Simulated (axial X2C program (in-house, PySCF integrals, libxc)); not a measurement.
# TaB⁻: from the state search to constants, part 2 of 2

Computed with an in-house X2C program for linear molecules on PySCF integrals; all-electron X2C, Ta dyall-acv3z, B dyall-av3z.

### Step 9. PBE0, 2c

State followed: Ω = 5/2 (excess of +ω over −ω: ω = 5/2). The scan is laid around 2.140 Å, a first estimate of the minimum, and this SCF restarts from the orbitals of the search.

The SCF at the reference distance of 2.140 Å:

```text
two-component X2C + atomic mean field  PBE0
basis functions 252  fitting functions 1272  grid points 5079
iter        total energy     max residual
   1     -15628.222847574     8.81e-06
   2     -15628.222847594     6.48e-06
   3     -15628.222847599     4.81e-06
   4     -15628.222847606     4.06e-06
   5     -15628.222847612     1.91e-06
   6     -15628.222847613     2.27e-06
converged
one-electron -21628.09931235  Coulomb 6247.60068258  exact exchange -79.84769853  xc functional -244.78545371  nuclear repulsion 90.25686074  atomic mean-field constant -13.34792634
```

Along the bond, energies from the lowest point:

```
R (Å)  E (eV)  μ (D)  HOMO (eV)  LUMO (eV)  iterations
1.862  0.7823  -3.83       0.64       1.79          24
1.947  0.2850  -1.57       0.32       1.77          24
2.012  0.1069  -1.85       0.31       1.78          21
2.076  0.0175  -2.14       0.30       1.79          20
2.140  0.0000  -2.44       0.27       1.79           6
2.215  0.0501  -2.77       0.24       1.80          19
2.290  0.1572  -3.10       0.20       1.81          18
2.386  0.3525  -3.49       0.16       1.81          18
2.504  0.6448  -3.92       0.11       1.82          18
2.675  1.1124  -4.46       0.05       1.83          18
```

Dipoles are positive if B is the positive end and refer to the centre of mass.

Outer spinors at the reference distance:

```json
{"ω": "3/2", "occupied": "yes", "ε (eV)": "-23.77", "atomic character": "100% Ta f", "λ mixture": "65% δ, 35% π"}
{"ω": "-5/2", "occupied": "yes", "ε (eV)": "-23.77", "atomic character": "100% Ta f", "λ mixture": "86% φ, 14% δ"}
{"ω": "5/2", "occupied": "yes", "ε (eV)": "-23.54", "atomic character": "100% Ta f", "λ mixture": "79% φ, 21% δ"}
{"ω": "3/2", "occupied": "yes", "ε (eV)": "-21.98", "atomic character": "100% Ta f", "λ mixture": "65% π, 35% δ"}
{"ω": "1/2", "occupied": "yes", "ε (eV)": "-21.98", "atomic character": "100% Ta f", "λ mixture": "51% σ, 49% π"}
{"ω": "-1/2", "occupied": "yes", "ε (eV)": "-21.95", "atomic character": "100% Ta f", "λ mixture": "62% σ, 38% π"}
{"ω": "5/2", "occupied": "yes", "ε (eV)": "-21.93", "atomic character": "100% Ta f", "λ mixture": "79% δ, 21% φ"}
{"ω": "-3/2", "occupied": "yes", "ε (eV)": "-21.89", "atomic character": "100% Ta f", "λ mixture": "74% π, 26% δ"}
{"ω": "7/2", "occupied": "yes", "ε (eV)": "-21.88", "atomic character": "100% Ta f", "λ mixture": "100% φ"}
{"ω": "-5/2", "occupied": "yes", "ε (eV)": "-21.79", "atomic character": "100% Ta f", "λ mixture": "86% δ, 14% φ"}
{"ω": "-7/2", "occupied": "yes", "ε (eV)": "-21.58", "atomic character": "100% Ta f", "λ mixture": "100% φ"}
{"ω": "1/2", "occupied": "yes", "ε (eV)": "-6.96", "atomic character": "55% B s, 16% Ta d, 13% Ta s", "λ mixture": "100% σ"}
{"ω": "-1/2", "occupied": "yes", "ε (eV)": "-4.60", "atomic character": "55% B s, 16% Ta d, 15% Ta s", "λ mixture": "100% σ"}
{"ω": "1/2", "occupied": "yes", "ε (eV)": "-1.36", "atomic character": "56% B p, 23% Ta s, 8% Ta p", "λ mixture": "100% σ"}
{"ω": "-1/2", "occupied": "yes", "ε (eV)": "-1.16", "atomic character": "45% Ta d, 44% B p, 5% Ta p", "λ mixture": "99% π, 1% σ"}
{"ω": "3/2", "occupied": "yes", "ε (eV)": "-1.04", "atomic character": "46% B p, 44% Ta d, 5% Ta p", "λ mixture": "100% π"}
{"ω": "1/2", "occupied": "yes", "ε (eV)": "-1.02", "atomic character": "48% Ta d, 25% Ta s, 15% B p", "λ mixture": "99% σ, 1% π"}
{"ω": "-3/2", "occupied": "yes", "ε (eV)": "-0.20", "atomic character": "95% Ta d, 2% B d, 2% B f", "λ mixture": "96% δ, 4% π"}
{"ω": "-1/2", "occupied": "yes", "ε (eV)": "0.02", "atomic character": "35% Ta p, 33% Ta s, 22% B p", "λ mixture": "99% σ, 1% π"}
{"ω": "5/2", "occupied": "yes", "ε (eV)": "0.27", "atomic character": "95% Ta d, 3% B d, 2% B f", "λ mixture": "100% δ"}
{"ω": "-1/2", "occupied": "no", "ε (eV)": "1.79", "atomic character": "87% Ta p, 10% Ta s, 2% B p", "λ mixture": "100% σ"}
{"ω": "1/2", "occupied": "no", "ε (eV)": "1.83", "atomic character": "99% Ta p", "λ mixture": "100% π"}
{"ω": "-3/2", "occupied": "no", "ε (eV)": "1.83", "atomic character": "99% Ta p", "λ mixture": "100% π"}
{"ω": "-1/2", "occupied": "no", "ε (eV)": "1.89", "atomic character": "98% Ta p", "λ mixture": "100% π"}
```

PBE0 fields in the half plane through the axis: z from -2.4 to 4.5 Å across, distance from the axis 0.15 to 2.25 Å upwards; Ta lies at z = 0 and B at z = 2.140 Å; the ELF is damped to zero where the density is low.

log10 density (e/bohr³). Ten even steps from '0' (-4.06 ) to '9' (1.79 ):
```
111122222222221111110000
112222233322222222111100
122223333333333322221110
222233344433333333322111
222333445444444443332211
223334556554444444433221
223345677765555554433221
233345689865555765443221
```

ELF. Ten even steps from ' ' (0.00 ) to '@' (1.00 ):
```
--==++++====++++====--::::..............        
******++++++++++++====------------------::..    
######**++====++++====--======++++++++++==--..  
%%%%##++--------====----==******########**++--..
@@%%##++::..::--==--::--++######%%%%%%%%%%##++::
@@@@##==....--++**++::::++%%%%##%%@@@@@@@@%%**--
@@@@##==..::++==--====::**%%==  ::%%@@@@@@@@##++
@@@@%%==::==++++::++++--**%%  @@::**@@@@@@@@%%++
```

No constants are quoted: the dipole of the solution doesn't run smoothly along the scan, a sign that its character may change, so the fit is set aside.

### Step 10. HF, 2c

The SCF at the reference distance of 2.140 Å:

```text
two-component X2C + atomic mean field  HF
basis functions 252  fitting functions 1272  grid points 5079
iter        total energy     max residual
   1     -15622.980489495     5.62e-01
   2     -15623.033252036     2.18e-02
   3     -15623.039305352     2.84e-02
   4     -15623.043842171     4.95e-03
   5     -15623.046175186     3.27e-03
   6     -15623.047742870     1.69e-03
   7     -15623.048370723     1.32e-03
   8     -15623.048787560     9.84e-04
   9     -15623.049099642     6.34e-04
  10     -15623.049349911     6.03e-04
  11     -15623.049563713     5.24e-04
  12     -15623.049749456     3.74e-04
  13     -15623.049842409     2.29e-04
  14     -15623.049879201     1.33e-04
  15     -15623.049888984     6.96e-05
  16     -15623.049890783     4.22e-05
  17     -15623.049891364     2.86e-05
  18     -15623.049891688     2.29e-05
  19     -15623.049891928     1.65e-05
  20     -15623.049892071     9.00e-06
  21     -15623.049892108     5.20e-06
  22     -15623.049892124     2.98e-06
  23     -15623.049892127     2.57e-06
  24     -15623.049892128     2.14e-06
converged
one-electron -21628.97301757  Coulomb 6248.68454479  exact exchange -319.67035374  xc functional 0.00000000  nuclear repulsion 90.25686074  atomic mean-field constant -13.34792634
```

No constants are quoted: the dipole of the solution doesn't run smoothly along the scan, a sign that its character may change, so the fit is set aside.

### Step 11. BP86, 2c

The SCF at the reference distance of 2.140 Å:

```text
two-component X2C + atomic mean field  BP86
basis functions 252  fitting functions 1272  grid points 5079
iter        total energy     max residual
   1     -15630.515892333     2.11e-01
   2     -15630.523019221     1.78e-02
   3     -15630.518125838     3.58e-02
   4     -15630.523403197     9.30e-03
   5     -15630.519779622     1.77e-02
   6     -15630.524972709     1.52e-03
   7     -15630.525076729     3.35e-04
   8     -15630.525092504     2.69e-04
   9     -15630.525094327     3.32e-04
  10     -15630.525096564     1.45e-05
  11     -15630.525096581     3.84e-06
  12     -15630.525096582     3.06e-06
converged
one-electron -21627.08167324  Coulomb 6246.53653634  exact exchange 0.00000000  xc functional -326.88889408  nuclear repulsion 90.25686074  atomic mean-field constant -13.34792634
```

No constants are quoted: the dipole of the solution doesn't run smoothly along the scan, a sign that its character may change, so the fit is set aside.

### Step 12. Correlated methods, 2c

Correlated methods: 9 electrons correlated (frozen shells, counted by type: Ta 5 s, 4 p, 2 d, 1 f; B 1 s), 343 virtual spinors in MP2, 90 natural virtuals in coupled cluster.

Output of the correlated part at 2.140 Å:

```text
correlated 9  virtual 343  natural virtual 90  E(MP2) -0.156766726  MP2 remainder -0.007342551
iter   CCSD correlation   residual
   1     -0.162669006   1.45e-01
   2     -0.171010559   7.92e-02
   3     -0.174566769   4.74e-02
   4     -0.176117116   2.71e-02
   5     -0.176766343   1.45e-02
   6     -0.176988603   8.67e-03
   7     -0.177129774   4.92e-03
   8     -0.177158867   2.53e-03
   9     -0.177152924   1.43e-03
  10     -0.177156180   7.48e-04
  11     -0.177156658   3.81e-04
  12     -0.177160163   1.94e-04
  13     -0.177160940   1.12e-04
  14     -0.177162366   6.98e-05
  15     -0.177163087   4.28e-05
  16     -0.177163963   2.54e-05
  17     -0.177164233   1.43e-05
  18     -0.177164434   9.26e-06
  19     -0.177164525   5.98e-06
  20     -0.177164585   3.85e-06
  21     -0.177164639   2.46e-06
  22     -0.177164650   1.25e-06
(T) -0.012273753  T1 0.0860  D1 0.1876  max T2 0.086
```

MP2: No constants are quoted: the dipole of the HF reference doesn't run smoothly along the scan, a sign that its character may change, so the fit is set aside.

CCSD: No constants are quoted: the dipole of the HF reference doesn't run smoothly along the scan, a sign that its character may change, so the fit is set aside.


### Step 13. A higher determinant, 2c

State: Ω = 1/2 (excess of +ω over −ω: ω = 1/2).

Output at the reference distance:

```text
two-component X2C + atomic mean field  PBE0
basis functions 252  fitting functions 1272  grid points 5079
iter        total energy     max residual
   1     -15628.220109204     6.70e-06
   2     -15628.220109205     1.03e-05
converged
one-electron -21627.03203473  Coulomb 6246.45007593  exact exchange -79.81789545  xc functional -244.72918935  nuclear repulsion 90.25686074  atomic mean-field constant -13.34792634
```

```
R (Å)  E above the lowest PBE0 point (eV)
1.862                               0.002
1.947                              -0.052
2.012                              -0.073
2.076                              -0.027
2.140                               0.075
2.215                               0.243
2.290                               0.442
2.386                               0.714
2.504                               1.040
```

No constants are quoted: the dipole of the solution doesn't run smoothly along the scan, a sign that its character may change, so the fit is set aside.

### Step 14. The 2c curves together

Energy (eV) of the followed determinant, 2c, from each level's lowest point:

```
R (Å)  PBE0 (dipole not smooth)  HF (dipole not smooth)  MP2 (HF's dipole not smooth)  CCSD (HF's dipole not smooth)  CCSD(T) (HF's dipole not smooth)  BP86 (dipole not smooth)
1.862                     0.782                   0.912                         0.766                            n/a                               n/a                     0.579
1.947                     0.285                   0.406                         0.315                          0.376                             0.387                     0.463
2.012                     0.107                   0.176                         0.119                          0.161                             0.168                       n/a
2.076                     0.018                   0.047                         0.020                          0.041                             0.045                     0.031
2.140                     0.000                   0.000                         0.000                          0.000                             0.000                     0.000
2.215                     0.050                   0.026                         0.053                          0.029                             0.023                     0.031
2.290                     0.157                   0.119                         0.170                          0.120                             0.109                     0.115
2.386                     0.353                   0.307                         0.385                          0.302                             0.283                     0.279
2.504                     0.645                   0.603                         0.714                            n/a                               n/a                     0.529
2.675                     1.112                   1.055                         1.387                            n/a                               n/a                     0.932
```

The whole job took 6.6 min on 1 thread of Intel Xeon 6975P-C (Granite Rapids), shared host; peak memory 0.7 GiB.

### Step 15. What came out

This closing draws on all 2 parts.

Lowest determinant that the search found at its distance, spin-free: M_S = 5/2, Λ = 0 (beyond closed shells: σα, π+α, π-α, δ+α, δ-α).

Lowest determinant that the search found at its distance, 2c: Ω = 5/2 (excess of +ω over −ω: ω = 5/2).

```tsv
Hamiltonian	level	Re (Å)	ωe (cm⁻¹)	De (eV)	μ (D)
spin-free	PBE0	2.134	618	3.96	-2.39
spin-free	HF	2.157	631	2.91	-1.26
spin-free	CCSD	2.158	615	3.47	n/a
spin-free	CCSD(T)	2.164	606	3.60	n/a
spin-free	BP86	2.153	584	4.05	-3.45
```

Dipoles are positive if B is the positive end and refer to the centre of mass. No constants: spin-free MP2 (the reference is strongly spin-contaminated); 2c PBE0 (the dipole of the solution doesn't run smoothly along the scan, a sign that its character may change, so the fit is set aside); 2c HF (the dipole of the solution doesn't run smoothly along the scan, a sign that its character may change, so the fit is set aside); 2c MP2 (the dipole of the HF reference doesn't run smoothly along the scan, a sign that its character may change, so the fit is set aside); 2c CCSD (the dipole of the HF reference doesn't run smoothly along the scan, a sign that its character may change, so the fit is set aside); 2c CCSD(T) (the dipole of the HF reference doesn't run smoothly along the scan, a sign that its character may change, so the fit is set aside); 2c BP86 (the dipole of the solution doesn't run smoothly along the scan, a sign that its character may change, so the fit is set aside).

Bond lengths run from 2.134 Å (spin-free PBE0) to 2.164 Å (spin-free CCSD(T)). The higher determinant (Ω = 1/2, 2c) falls 0.07 eV below the followed state's lowest point along the scan, so the followed state isn't shown to be the ground state. The highest occupied level is positive near Re at PBE0 spin-free, BP86 spin-free: there the basis may hold the extra electron.

De refers to Ta- + B; at HF, spin-free, to Ta + B-; at CCSD, spin-free, to Ta + B-; at CCSD(T), spin-free, to Ta + B-, each in the lowest determinant found, which need not be this curve's own limit. The state is a single determinant with fixed occupations, the lowest that a limited PBE0 search found. Dissociation energies refer to the lowest single-determinant-based atoms at the same level and basis. CCSD and (T) use frozen natural virtuals with an MP2 correction for the truncation. With several unpaired electrons one determinant need not be a pure state. At some level an empty orbital lies below a filled one. Some points did not converge and are left out. The spin-free determinant is spin-contaminated at some levels. With the outer-core shells frozen, correlated bond lengths of heavy atoms tend to come out a few hundredths of an ångström too long. T1 at Re is 0.062 (Lee–Taylor), above the customary mark of 0.02.
